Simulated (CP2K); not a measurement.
**MNDO run of CH4AlBO2 (SMILES BO[C](=O)[AlH2])**

What is the energy change on altering one bond length of CH4AlBO2 at MNDO? 

The calculation is run with CP2K 2026.2.

2 further runs of the same task are left out: 1 that didn't finish, 1 set aside as unsound or not needed.

### Step 1. The system as given

CH4AlBO2 has 9 atoms, charge 0, and is taken as a singlet. As SMILES, `BO[C](=O)[AlH2]`. Geometry: a rough force-field guess. This is one conformer, not always the lowest.

Bond lengths: B1–O2 1.500 Å, O2–C3 1.410 Å, C3–O4 1.271 Å, C3–Al5 1.941 Å, B1–H6 1.213 Å, B1–H7 1.163 Å, Al5–H8 1.557 Å, Al5–H9 1.659 Å. Angles: B1–O2–C3 122.9°, O2–C3–O4 118.0°, O2–C3–Al5 119.4°, O4–C3–Al5 122.3°, O2–B1–H6 118.0°, O2–B1–H7 122.7°, C3–Al5–H8 119.9°, C3–Al5–H9 119.8°, H6–B1–H7 118.7°, H8–Al5–H9 120.3°.

### Step 2. Energy and forces at MNDO

File job.inp:

```
&GLOBAL
   PROJECT_NAME job
   RUN_TYPE ENERGY_FORCE
   PRINT_LEVEL MEDIUM
&END
&FORCE_EVAL
   METHOD QS
   &DFT
      &QS
         METHOD MNDO
         EPS_DEFAULT 1.0E-10
         &SE
            &COULOMB
               CUTOFF [angstrom] 50
               RC_RANGE [angstrom] 0
            &END
            &EXCHANGE
               CUTOFF [angstrom] 50
               RC_RANGE [angstrom] 0
            &END
         &END
      &END
      ! cluster boundary conditions
      &POISSON
         PERIODIC NONE
         POISSON_SOLVER ANALYTIC
      &END
      &SCF
         SCF_GUESS ATOMIC
         EPS_SCF 1.0E-06
         MAX_SCF 150
         ADDED_MOS 4
         &DIAGONALIZATION
            ALGORITHM STANDARD
         &END
         &MIXING
            METHOD DIRECT_P_MIXING
            ALPHA 0.4
         &END
      &END
      ! extra output
      &PRINT
         &MOMENTS
            PERIODIC F
            REFERENCE COM
            MAX_MOMENT 1
         &END
         &MO ON
            ENERGIES T
            OCCUPATION_NUMBERS T
            NDIGITS 6
            &EACH
               QS_SCF 0
            &END
            ADD_LAST NUMERIC
         &END
         &HIRSHFELD OFF
         &END
      &END
   &END
   &SUBSYS
      &CELL
         ABC 12.1 12.9 12.4
         PERIODIC NONE
      &END
      &COORD
         UNIT bohr
         B      2.7869681     2.5382801    -1.6153379
         O      0.8394163     1.4643488     0.1434302
         C     -0.4259443    -0.8322354    -0.3248439
         O      0.1884057    -2.0781318    -2.2831671
         Al    -2.7574884    -2.1465399     2.1841455
         H      3.6433920     4.6092310    -1.1361033
         H      3.2811315     1.6126923    -3.5470159
         H     -4.0914460    -4.7307404     1.7342017
         H     -3.2973831    -0.5243990     4.8121876
      &END
      &TOPOLOGY
         &CENTER_COORDINATES
         &END
      &END
   &END
   &PRINT
      &FORCES ON
      &END
   &END
&END
```

On the command line:

```console
$ OMP_NUM_THREADS=1 cp2k.psmp -i job.inp > job.out 2>&1
```

Standard output:

```text
CP2K| version string:                                       CP2K version 2026.2
[...]
 GLOBAL| Method name                                                        CP2K
[...]
 GLOBAL| Run type                                                   ENERGY_FORCE
[...]
                             - Atoms:                                          9
[...]
                             - Spherical basis functions:                     24
[...]
 Number of electrons:                                                         26
[...]
     1 P_Mix/Diag. 0.40E+00    0.0     0.62210781       -28.2526493252 -2.83E+01
[...]
    17 DIIS/Diag.  0.14E-06    0.0     0.00000034       -34.7650404438 -9.50E-12
  *** SCF run converged in    17 steps ***
  Core-core repulsion energy [eV]:                           1618.14883577718001
  Core Hamiltonian energy [eV]:                             -1514.02652481839232
  Two-electron integral energy [eV]:                        -2100.25434252713922
  Electronic energy [eV]:                                   -2564.15369608196215
  Total energy [eV]:                                         -946.00486030478203
  Atomic reference energy [eV]:                               943.60762651809966
  Heat of formation [kcal/mol]:                               -55.28152878197792
[...]
 SE_DIPOLE| Moment [Debye]          1.12578409       0.06325778      -1.75526479
 SE_DIPOLE| Derivative [a.u.]       0.00000000       0.00000000       0.00000000
 ENERGY| Total FORCE_EVAL ( QS ) energy [hartree]            -34.765040443794270
 FORCES| Atomic forces [hartree/bohr]
 FORCES|   Atom     x               y               z               |f|
 FORCES|      1 -6.92615448E-02 -6.08464924E-03  6.03333936E-02   9.20559771E-02
 FORCES|      2  5.86559153E-02 -1.84460511E-03 -8.41158925E-02   1.02564138E-01
 FORCES|      3  2.14352685E-02 -2.32763794E-02 -3.06637029E-02   4.40627195E-02
 FORCES|      4 -1.98232009E-02  4.68360686E-02  6.48833558E-02   8.24404420E-02
 FORCES|      5 -1.20349545E-02  7.93609571E-03  2.46905831E-02   2.85910238E-02
 FORCES|      6 -1.08128545E-02 -2.67450082E-02  4.20838351E-03   2.91534522E-02
 FORCES|      7  1.93856182E-03 -4.10200274E-03  3.86738773E-03   5.96163872E-03
 FORCES|      8  1.95255787E-02  3.61288627E-02  4.67199280E-03   4.13324384E-02
 FORCES|      9  1.03772304E-02 -2.88483824E-02 -4.78755010E-02   5.68505028E-02
 FORCES| Sum     0.00000000E+00  1.38777878E-16  1.04083409E-15
 FORCES| Total atomic force                                       1.05004519E-15
[...]
```

Run time: 1.4 s. Hardware: 1 thread of Intel Xeon Platinum 8259CL at 2.50GHz (Skylake/Cascade Lake), shared host; peak memory 0.19 GiB.

### Step 3. The distorted shape

File mol.inp:

```
&GLOBAL
   PROJECT mol
   RUN_TYPE ENERGY_FORCE
   PRINT_LEVEL MEDIUM
&END GLOBAL

&FORCE_EVAL
   METHOD Quickstep
   &DFT
      CHARGE 0
      MULTIPLICITY 1
      &QS
         METHOD MNDO
         EPS_DEFAULT 1.0E-10
         &SE
            &COULOMB
               CUTOFF [angstrom] 50
               RC_RANGE [angstrom] 0
            &END COULOMB
            &EXCHANGE
               CUTOFF [angstrom] 50
               RC_RANGE [angstrom] 0
            &END EXCHANGE
         &END SE
      &END QS
      &POISSON
         PERIODIC NONE
         POISSON_SOLVER ANALYTIC
      &END POISSON
      &SCF
         SCF_GUESS ATOMIC
         EPS_SCF 1.0E-06
         MAX_SCF 150
         ADDED_MOS 4
         &DIAGONALIZATION
            ALGORITHM STANDARD
         &END DIAGONALIZATION
         &MIXING
            METHOD DIRECT_P_MIXING
            ALPHA 0.4
         &END MIXING
      &END SCF
      &PRINT
         &MOMENTS
            PERIODIC F
            REFERENCE COM
            MAX_MOMENT 1
         &END MOMENTS
         &MO ON
            ENERGIES T
            OCCUPATION_NUMBERS T
            NDIGITS 6
            &EACH
               QS_SCF 0
            &END EACH
            ADD_LAST NUMERIC
         &END MO
         &HIRSHFELD OFF
         &END HIRSHFELD
      &END PRINT
   &END DFT
   &SUBSYS
      &CELL
         ABC [angstrom] 12.2 13.2 12.4
         PERIODIC NONE
      &END CELL
      &COORD
         UNIT bohr
         B      2.6156606     2.1240370    -1.7111961
         O      0.6681089     1.0501057     0.0475720
         C     -0.5972517    -1.2464785    -0.4207022
         O      0.0170982    -2.4923749    -2.3790254
         Al    -2.9287958    -2.5607830     2.0882872
         H      3.6433920     4.6092310    -1.1361033
         H      3.1098240     1.1984492    -3.6428742
         H     -4.2627535    -5.1449835     1.6383434
         H     -3.4686906    -0.9386421     4.7163293
      &END COORD
      &TOPOLOGY
         &CENTER_COORDINATES
         &END CENTER_COORDINATES
      &END TOPOLOGY
   &END SUBSYS
   &PRINT
      &FORCES ON
      &END FORCES
   &END PRINT
&END FORCE_EVAL
```

On the command line:

```console
$ OMP_NUM_THREADS=1 cp2k.psmp -i mol.inp > mol.out 2>&1
```

Standard output:

```text
CP2K| version string:                                       CP2K version 2026.2
[...]
 GLOBAL| Method name                                                        CP2K
[...]
 GLOBAL| Run type                                                   ENERGY_FORCE
[...]
                             - Atoms:                                          9
[...]
                             - Spherical basis functions:                     24
[...]
 Number of electrons:                                                         26
[...]
     1 P_Mix/Diag. 0.40E+00    0.0     0.62208777       -28.3091572557 -2.83E+01
[...]
    17 DIIS/Diag.  0.31E-06    0.0     0.00000077       -34.7331210119 -6.07E-12
  *** SCF run converged in    17 steps ***
  Core-core repulsion energy [eV]:                           1609.20619808937772
  Core Hamiltonian energy [eV]:                             -1512.63158984127494
  Two-electron integral energy [eV]:                        -2083.42179327984968
  Electronic energy [eV]:                                   -2554.34248648119956
  Total energy [eV]:                                         -945.13628839182229
  Atomic reference energy [eV]:                               943.60762651809966
  Heat of formation [kcal/mol]:                               -35.25178305077251
[...]
 SE_DIPOLE| Moment [Debye]          1.14966481       0.11907840      -1.71970152
 SE_DIPOLE| Derivative [a.u.]       0.00000000       0.00000000       0.00000000
 ENERGY| Total FORCE_EVAL ( QS ) energy [hartree]            -34.733121011930244
 FORCES| Atomic forces [hartree/bohr]
 FORCES|   Atom     x               y               z               |f|
 FORCES|      1 -4.63343465E-02  5.08351656E-02  7.73933545E-02   1.03541378E-01
 FORCES|      2  6.14887511E-02  1.90040634E-03 -8.50424742E-02   1.04960471E-01
 FORCES|      3  2.14339872E-02 -2.31400502E-02 -3.06237123E-02   4.39623644E-02
 FORCES|      4 -1.97368424E-02  4.68450568E-02  6.47664334E-02   8.23328196E-02
 FORCES|      5 -1.20839582E-02  7.93990123E-03  2.47948110E-02   2.87027303E-02
 FORCES|      6 -3.79715497E-02 -9.06796212E-02 -1.23148958E-02   9.90771868E-02
 FORCES|      7  3.29119543E-03 -9.78094433E-04  4.25585744E-03   5.46817690E-03
 FORCES|      8  1.95345069E-02  3.61276349E-02  4.65384593E-03   4.13335365E-02
 FORCES|      9  1.03782562E-02 -2.88503991E-02 -4.78832199E-02   5.68582138E-02
 FORCES| Sum     0.00000000E+00 -1.17961196E-15  1.02001740E-15
 FORCES| Total atomic force                                       1.55946141E-15
[...]
```

It took 1.5 s on 1 thread of Intel Xeon Platinum 8259CL at 2.50GHz (Skylake/Cascade Lake), shared host; peak memory 0.19 GiB.

### Step 4. Summary of results

Level: MNDO.

| quantity | value |
| --- | --- |
| first shape: total energy | -34.76504 Eh |
| first shape: dipole moment | 2.09 D |
| first shape: HOMO energy | -10.61 eV |
| first shape: LUMO energy | -0.79 eV |
| first shape: HOMO–LUMO gap | 9.82 eV |
| first shape: heat of formation at this unrelaxed shape | -55.3 kcal/mol |
| first shape: largest force on an atom | 5.274 eV/Å |
| distorted shape: total energy | -34.73312 Eh |
| distorted shape: dipole moment | 2.07 D |
| distorted shape: HOMO energy | -10.59 eV |
| distorted shape: LUMO energy | -0.79 eV |
| distorted shape: HOMO–LUMO gap | 9.80 eV |
| distorted shape: heat of formation at this unrelaxed shape | -35.3 kcal/mol |
| distorted shape: largest force on an atom | 5.397 eV/Å |
| energy change with the B1–H6 bond stretched from 1.213 to 1.455 Å | 0.869 eV |

With the B1–H6 bond stretched from 1.213 to 1.455 Å the energy rises by 0.87 eV (20.0 kcal/mol). The first shape isn't relaxed at this level, so the change isn't measured from a minimum. The largest force (first shape) is 5.27 eV/Å: the shape isn't a stationary point for this species at this level.
